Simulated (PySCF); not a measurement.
# C3H8B2O: core binding energies at several levels of theory, part 2 of 4

PySCF 2.14.0. Atoms count from 0. The steps go on from the part before.

### Step 5. Core holes by ΔSCF: PBE0, X2C

The job: settings as JSON, then the geometry in Å.

```
{"job": {"kind": "xps", "xc": "PBE0"}, "charge": 0, "multiplicity": 1}
B      2.493519    -0.792911    -0.466036
O      1.482818    -0.096226     0.047746
B      0.434183     0.569241     0.560677
C     -1.019543     0.089898     0.272208
C     -2.019278     0.812905     0.808248
C     -1.267650    -1.125318    -0.572993
H      2.913123    -0.492370    -1.561851
H      2.960730    -1.704784     0.180201
H      0.662378     1.544110     1.243314
H     -3.074757     0.555733     0.657914
H     -1.810836     1.694675     1.422342
H     -2.340536    -1.321048    -0.717638
H     -0.802496    -1.018724    -1.566856
H     -0.816329    -2.022360    -0.117206
```

Level: delta-SCF UKS PBE0, pcX-2 on the ionised atom, pcseg-1 elsewhere, spin-free X2C.

What it wrote:

```text
ground state, core basis on atom 0 (B), 155 functions
  cycle   1  E = -243.81026809  |g| = 5.58e-01
  cycle   2  E = -243.70088809  |g| = 9.40e-01
  cycle   3  E = -243.87347978  |g| = 1.02e-01
  cycle   4  E = -243.87564568  |g| = 3.58e-02
  cycle   5  E = -243.87597742  |g| = 1.04e-02
  cycle   6  E = -243.87600409  |g| = 4.12e-03
  cycle   7  E = -243.87600734  |g| = 4.02e-04
  E(ground) = -243.87640730 Eh
hole in B 1s of atom 0
  cycle   1  E = -236.24353476  |g| = 1.16e+00
  cycle   2  E = -234.71400800  |g| = 1.67e+00
  cycle   3  E = -236.38164616  |g| = 6.56e-01
  cycle   4  E = -236.61459384  |g| = 2.43e-01
  cycle   5  E = -236.63437032  |g| = 2.03e-01
  cycle   6  E = -236.65031187  |g| = 3.69e-02
  cycle   7  E = -236.65105578  |g| = 2.08e-02
  cycle   8  E = -236.65133008  |g| = 1.11e-02
  cycle   9  E = -236.65148492  |g| = 5.75e-03
  cycle  10  E = -236.65160254  |g| = 3.34e-03
  cycle  11  E = -236.65166774  |g| = 1.21e-03
  cycle  12  E = -236.65167406  |g| = 2.12e-04
  E(ion) = -236.65210605 Eh   <S^2> = 0.8379   hole on atom = 1.000   binding energy = 196.583 eV
ground state, core basis on atom 1 (O), 155 functions
  cycle   1  E = -243.90904629  |g| = 9.19e-02
  cycle   2  E = -243.90876428  |g| = 5.06e-02
  cycle   3  E = -243.90878341  |g| = 5.02e-02
  cycle   4  E = -243.90921793  |g| = 2.50e-03
  cycle   5  E = -243.90921903  |g| = 8.48e-04
  cycle   6  E = -243.90921928  |g| = 9.22e-05
  E(ground) = -243.90985959 Eh
hole in O 1s of atom 1
  cycle   1  E = -223.29547492  |g| = 2.24e+00
  cycle   2  E = -223.03654739  |g| = 2.05e+00
  cycle   3  E = -224.06148076  |g| = 3.73e-01
  cycle   4  E = -224.07442122  |g| = 2.87e-01
  cycle   5  E = -224.12477245  |g| = 3.86e-02
  cycle   6  E = -224.12537492  |g| = 1.70e-02
  cycle   7  E = -224.12552249  |g| = 2.25e-03
  cycle   8  E = -224.12552442  |g| = 6.62e-04
  cycle   9  E = -224.12552486  |g| = 2.17e-04
  E(ion) = -224.12619004 Eh   <S^2> = 0.7577   hole on atom = 1.000   binding energy = 538.341 eV
ground state, core basis on atom 2 (B), 155 functions
  cycle   1  E = -243.87518138  |g| = 8.35e-02
  cycle   2  E = -243.87354990  |g| = 1.18e-01
  cycle   3  E = -243.87604027  |g| = 1.29e-02
  cycle   4  E = -243.87606628  |g| = 5.05e-03
  cycle   5  E = -243.87607289  |g| = 1.11e-03
  cycle   6  E = -243.87607420  |g| = 1.66e-04
  E(ground) = -243.87650071 Eh
hole in B 1s of atom 2
  cycle   1  E = -236.25067513  |g| = 1.17e+00
  cycle   2  E = -235.35081561  |g| = 1.61e+00
  cycle   3  E = -236.57838103  |g| = 3.86e-01
  cycle   4  E = -236.65193939  |g| = 1.77e-01
  cycle   5  E = -236.66300443  |g| = 1.10e-01
  cycle   6  E = -236.66900328  |g| = 2.02e-02
  cycle   7  E = -236.66920149  |g| = 8.67e-03
  cycle   8  E = -236.66926224  |g| = 3.20e-03
  cycle   9  E = -236.66929489  |g| = 1.99e-03
  cycle  10  E = -236.66931016  |g| = 1.29e-03
  cycle  11  E = -236.66931552  |g| = 4.14e-04
  E(ion) = -236.66975661 Eh   <S^2> = 0.7897   hole on atom = 1.000   binding energy = 196.105 eV
ground state, core basis on atom 3 (C), 155 functions
  cycle   1  E = -243.88194135  |g| = 5.95e-02
  cycle   2  E = -243.88185743  |g| = 2.69e-02
  cycle   3  E = -243.88184104  |g| = 2.84e-02
  cycle   4  E = -243.88202153  |g| = 2.71e-03
  cycle   5  E = -243.88202322  |g| = 3.14e-04
  E(ground) = -243.88227423 Eh
hole in C 1s of atom 3
  cycle   1  E = -232.66151525  |g| = 1.52e+00
  cycle   2  E = -231.97025734  |g| = 1.82e+00
  cycle   3  E = -233.17556665  |g| = 3.51e-01
  cycle   4  E = -233.21732270  |g| = 1.86e-01
  cycle   5  E = -233.23091024  |g| = 4.99e-02
  cycle   6  E = -233.23189420  |g| = 1.60e-02
  cycle   7  E = -233.23206767  |g| = 6.08e-03
  cycle   8  E = -233.23215643  |g| = 3.81e-03
  cycle   9  E = -233.23221914  |g| = 2.08e-03
  cycle  10  E = -233.23223547  |g| = 8.46e-04
  cycle  11  E = -233.23223594  |g| = 2.00e-04
  E(ion) = -233.23247258 Eh   <S^2> = 0.7903   hole on atom = 1.000   binding energy = 289.796 eV
ground state, core basis on atom 4 (C), 155 functions
  cycle   1  E = -243.88094525  |g| = 6.05e-02
  cycle   2  E = -243.88073196  |g| = 3.51e-02
  cycle   3  E = -243.88075410  |g| = 3.36e-02
  cycle   4  E = -243.88104689  |g| = 2.01e-03
  cycle   5  E = -243.88104713  |g| = 3.90e-04
  E(ground) = -243.88139481 Eh
hole in C 1s of atom 4
  cycle   1  E = -232.64922399  |g| = 1.51e+00
  cycle   2  E = -231.50677443  |g| = 1.92e+00
  cycle   3  E = -233.10921418  |g| = 4.50e-01
  cycle   4  E = -233.18507254  |g| = 3.18e-01
  cycle   5  E = -233.22623135  |g| = 9.31e-02
  cycle   6  E = -233.22940918  |g| = 2.81e-02
  cycle   7  E = -233.22976561  |g| = 7.56e-03
  cycle   8  E = -233.22982037  |g| = 3.09e-03
  cycle   9  E = -233.22984253  |g| = 1.96e-03
  cycle  10  E = -233.22985272  |g| = 9.39e-04
  cycle  11  E = -233.22985535  |g| = 3.35e-04
  E(ion) = -233.23024266 Eh   <S^2> = 0.7818   hole on atom = 1.000   binding energy = 289.833 eV
ground state, core basis on atom 5 (C), 155 functions
  cycle   1  E = -243.87983384  |g| = 5.80e-02
  cycle   2  E = -243.87977532  |g| = 2.06e-02
  cycle   3  E = -243.87969722  |g| = 2.66e-02
  cycle   4  E = -243.87988366  |g| = 3.00e-03
  cycle   5  E = -243.87988543  |g| = 2.47e-04
  E(ground) = -243.87999959 Eh
hole in C 1s of atom 5
  cycle   1  E = -232.65983737  |g| = 1.51e+00
  cycle   2  E = -232.32129662  |g| = 1.57e+00
  cycle   3  E = -233.17054414  |g| = 2.95e-01
  cycle   4  E = -233.19120737  |g| = 1.89e-01
  cycle   5  E = -233.20991438  |g| = 2.52e-02
  cycle   6  E = -233.21019970  |g| = 9.18e-03
  cycle   7  E = -233.21024024  |g| = 3.15e-03
  cycle   8  E = -233.21024593  |g| = 1.85e-03
  cycle   9  E = -233.21024825  |g| = 5.85e-04
  cycle  10  E = -233.21024832  |g| = 1.92e-04
  E(ion) = -233.21029487 Eh   <S^2> = 0.7628   hole on atom = 1.000   binding energy = 290.337 eV
```

It took 47 s on 1 thread of Arm Neoverse V1, shared host; peak memory 0.61 GiB.

Binding energies by hole, beside the orbital energy of the ground state; the difference holds orbital relaxation and, for a density functional, its self-interaction error:

| hole | stands for | environment | ΔSCF (eV) | −ε (eV) | ⟨S²⟩ |
| --- | --- | --- | --- | --- | --- |
| B1s on B0 | B0 | boron bonded to O, 2 H | 196.58 | 185.6 | 0.838 |
| O1s on O1 | O1 | oxygen bonded to 2 B | 538.34 | 524.1 | 0.758 |
| B1s on B2 | B2 | boron bonded to C, O, H | 196.11 | 185.4 | 0.790 |
| C1s on C3 | C3 | fully substituted alkene carbon | 289.80 | 278.3 | 0.790 |
| C1s on C4 | C4 | terminal =CH2 carbon | 289.83 | 278.7 | 0.782 |
| C1s on C5 | C5 | allylic methyl carbon | 290.34 | 278.3 | 0.763 |

### Step 6. Core holes by ΔSCF: PBE, X2C

Settings changed since step 5:

```diff
@@ -1,2 +1,2 @@
-{"job": {"kind": "xps", "xc": "PBE0"}, "charge": 0, "multiplicity": 1}
+{"job": {"kind": "xps", "xc": "PBE"}, "charge": 0, "multiplicity": 1}
 B      2.493519    -0.792911    -0.466036
```

Method: delta-SCF UKS PBE, pcX-2 on the ionised atom, pcseg-1 elsewhere, spin-free X2C.

What it wrote:

```text
ground state, core basis on atom 0 (B), 155 functions
  cycle   1  E = -243.73699231  |g| = 6.91e-01
  cycle   2  E = -243.26296040  |g| = 1.64e+00
  cycle   3  E = -243.82512390  |g| = 2.89e-01
  cycle   4  E = -243.84446411  |g| = 8.48e-02
  cycle   5  E = -243.84560941  |g| = 5.89e-02
  cycle   6  E = -243.84657042  |g| = 1.64e-02
  cycle   7  E = -243.84664092  |g| = 3.03e-03
  cycle   8  E = -243.84664435  |g| = 8.03e-04
  cycle   9  E = -243.84664475  |g| = 2.53e-04
  E(ground) = -243.84717304 Eh
hole in B 1s of atom 0
  cycle   1  E = -236.22623788  |g| = 1.17e+00
  cycle   2  E = -234.15340731  |g| = 2.00e+00
  cycle   3  E = -236.29329408  |g| = 7.65e-01
  cycle   4  E = -236.57391169  |g| = 3.99e-01
  cycle   5  E = -236.57015224  |g| = 3.83e-01
  cycle   6  E = -236.64110254  |g| = 7.36e-02
  cycle   7  E = -236.64320244  |g| = 4.99e-02
  cycle   8  E = -236.64457440  |g| = 1.05e-02
  cycle   9  E = -236.64465212  |g| = 5.36e-03
  cycle  10  E = -236.64468052  |g| = 1.90e-03
  cycle  11  E = -236.64469053  |g| = 6.79e-04
  cycle  12  E = -236.64469086  |g| = 2.13e-04
  E(ion) = -236.64525834 Eh   <S^2> = 0.8366   hole on atom = 1.000   binding energy = 195.974 eV
ground state, core basis on atom 1 (O), 155 functions
  cycle   1  E = -243.87834278  |g| = 1.16e-01
  cycle   2  E = -243.87674474  |g| = 1.01e-01
  cycle   3  E = -243.87681497  |g| = 9.98e-02
  cycle   4  E = -243.87861557  |g| = 1.38e-02
  cycle   5  E = -243.87866564  |g| = 3.28e-03
  cycle   6  E = -243.87866942  |g| = 5.40e-04
  cycle   7  E = -243.87866910  |g| = 1.89e-04
  E(ground) = -243.87950599 Eh
hole in O 1s of atom 1
  cycle   1  E = -223.26814800  |g| = 2.26e+00
  cycle   2  E = -222.16695951  |g| = 2.54e+00
  cycle   3  E = -223.82744729  |g| = 6.93e-01
  cycle   4  E = -223.83698079  |g| = 6.16e-01
  cycle   5  E = -224.09162293  |g| = 1.25e-01
  cycle   6  E = -224.09936266  |g| = 5.88e-02
  cycle   7  E = -224.10113108  |g| = 1.68e-02
  cycle   8  E = -224.10126387  |g| = 3.16e-03
  cycle   9  E = -224.10127110  |g| = 7.93e-04
  cycle  10  E = -224.10127157  |g| = 2.64e-04
  E(ion) = -224.10213794 Eh   <S^2> = 0.7563   hole on atom = 1.000   binding energy = 538.170 eV
ground state, core basis on atom 2 (B), 155 functions
  cycle   1  E = -243.84556456  |g| = 9.95e-02
  cycle   2  E = -243.83986360  |g| = 1.93e-01
  cycle   3  E = -243.84665674  |g| = 2.52e-02
  cycle   4  E = -243.84669287  |g| = 1.83e-02
  cycle   5  E = -243.84679190  |g| = 4.14e-03
  cycle   6  E = -243.84679537  |g| = 5.88e-04
  cycle   7  E = -243.84679583  |g| = 1.16e-04
  E(ground) = -243.84735912 Eh
hole in B 1s of atom 2
  cycle   1  E = -236.23430672  |g| = 1.18e+00
  cycle   2  E = -234.27365562  |g| = 2.09e+00
  cycle   3  E = -236.49576806  |g| = 5.03e-01
  cycle   4  E = -236.62458403  |g| = 2.64e-01
  cycle   5  E = -236.64703584  |g| = 1.74e-01
  cycle   6  E = -236.65561136  |g| = 9.34e-02
  cycle   7  E = -236.66061877  |g| = 3.14e-02
  cycle   8  E = -236.66125887  |g| = 4.79e-03
  cycle   9  E = -236.66127393  |g| = 1.53e-03
  cycle  10  E = -236.66127579  |g| = 9.50e-04
  cycle  11  E = -236.66127646  |g| = 5.64e-04
  cycle  12  E = -236.66127746  |g| = 2.45e-04
  E(ion) = -236.66185224 Eh   <S^2> = 0.7861   hole on atom = 1.000   binding energy = 195.528 eV
ground state, core basis on atom 3 (C), 155 functions
  cycle   1  E = -243.85230716  |g| = 7.47e-02
  cycle   2  E = -243.85176174  |g| = 5.26e-02
  cycle   3  E = -243.85146564  |g| = 6.25e-02
  cycle   4  E = -243.85241040  |g| = 1.15e-02
  cycle   5  E = -243.85244822  |g| = 2.42e-03
  cycle   6  E = -243.85244830  |g| = 4.53e-04
  E(ground) = -243.85278386 Eh
hole in C 1s of atom 3
  cycle   1  E = -232.64307142  |g| = 1.53e+00
  cycle   2  E = -229.78611675  |g| = 2.49e+00
  cycle   3  E = -232.78068578  |g| = 7.78e-01
  cycle   4  E = -233.07312429  |g| = 5.42e-01
  cycle   5  E = -233.18443022  |g| = 2.51e-01
  cycle   6  E = -233.21305080  |g| = 7.41e-02
  cycle   7  E = -233.21486679  |g| = 3.27e-02
  cycle   8  E = -233.21539307  |g| = 7.26e-03
  cycle   9  E = -233.21541925  |g| = 3.09e-03
  cycle  10  E = -233.21542779  |g| = 9.17e-04
  cycle  11  E = -233.21542931  |g| = 5.48e-04
  cycle  12  E = -233.21542951  |g| = 8.17e-05
  E(ion) = -233.21573977 Eh   <S^2> = 0.7748   hole on atom = 1.000   binding energy = 289.449 eV
ground state, core basis on atom 4 (C), 155 functions
  cycle   1  E = -243.85167584  |g| = 7.53e-02
  cycle   2  E = -243.85067006  |g| = 6.49e-02
  cycle   3  E = -243.85033808  |g| = 7.28e-02
  cycle   4  E = -243.85181675  |g| = 7.75e-03
  cycle   5  E = -243.85183140  |g| = 1.36e-03
  cycle   6  E = -243.85183037  |g| = 3.20e-04
  E(ground) = -243.85229683 Eh
hole in C 1s of atom 4
  cycle   1  E = -232.63413311  |g| = 1.52e+00
  cycle   2  E = -230.42317962  |g| = 2.31e+00
  cycle   3  E = -232.87426329  |g| = 7.16e-01
  cycle   4  E = -233.07041766  |g| = 5.46e-01
  cycle   5  E = -233.19931217  |g| = 1.95e-01
  cycle   6  E = -233.21241138  |g| = 9.92e-02
  cycle   7  E = -233.21591116  |g| = 3.05e-02
  cycle   8  E = -233.21637843  |g| = 6.07e-03
  cycle   9  E = -233.21639785  |g| = 2.00e-03
  cycle  10  E = -233.21640067  |g| = 4.77e-04
  E(ion) = -233.21691331 Eh   <S^2> = 0.7711   hole on atom = 1.000   binding energy = 289.404 eV
ground state, core basis on atom 5 (C), 155 functions
  cycle   1  E = -243.85068849  |g| = 7.19e-02
  cycle   2  E = -243.85048900  |g| = 3.09e-02
  cycle   3  E = -243.84983510  |g| = 5.67e-02
  cycle   4  E = -243.85072227  |g| = 9.70e-03
  cycle   5  E = -243.85074659  |g| = 1.07e-03
  cycle   6  E = -243.85074489  |g| = 4.73e-04
  E(ground) = -243.85090475 Eh
hole in C 1s of atom 5
  cycle   1  E = -232.64174290  |g| = 1.52e+00
  cycle   2  E = -231.66956893  |g| = 2.02e+00
  cycle   3  E = -233.08203725  |g| = 4.71e-01
  cycle   4  E = -233.07566615  |g| = 4.52e-01
  cycle   5  E = -233.19226760  |g| = 6.30e-02
  cycle   6  E = -233.19344419  |g| = 4.24e-02
  cycle   7  E = -233.19414007  |g| = 1.03e-02
  cycle   8  E = -233.19418121  |g| = 3.81e-03
  cycle   9  E = -233.19418839  |g| = 6.82e-04
  cycle  10  E = -233.19418924  |g| = 2.18e-04
  E(ion) = -233.19425209 Eh   <S^2> = 0.7604   hole on atom = 1.000   binding energy = 289.982 eV
```

It took 26 s on 1 thread of Arm Neoverse V1, shared host; peak memory 0.57 GiB.

Binding energies by hole, beside the orbital energy of the ground state; the difference holds orbital relaxation and, for a density functional, its self-interaction error:

| hole | stands for | environment | ΔSCF (eV) | −ε (eV) | ⟨S²⟩ |
| --- | --- | --- | --- | --- | --- |
| B1s on B0 | B0 | boron bonded to O, 2 H | 195.97 | 178.0 | 0.837 |
| O1s on O1 | O1 | oxygen bonded to 2 B | 538.17 | 511.8 | 0.756 |
| B1s on B2 | B2 | boron bonded to C, O, H | 195.53 | 177.8 | 0.786 |
| C1s on C3 | C3 | fully substituted alkene carbon | 289.45 | 269.1 | 0.775 |
| C1s on C4 | C4 | terminal =CH2 carbon | 289.40 | 269.4 | 0.771 |
| C1s on C5 | C5 | allylic methyl carbon | 289.98 | 269.1 | 0.760 |

[end of part 2 of 4]
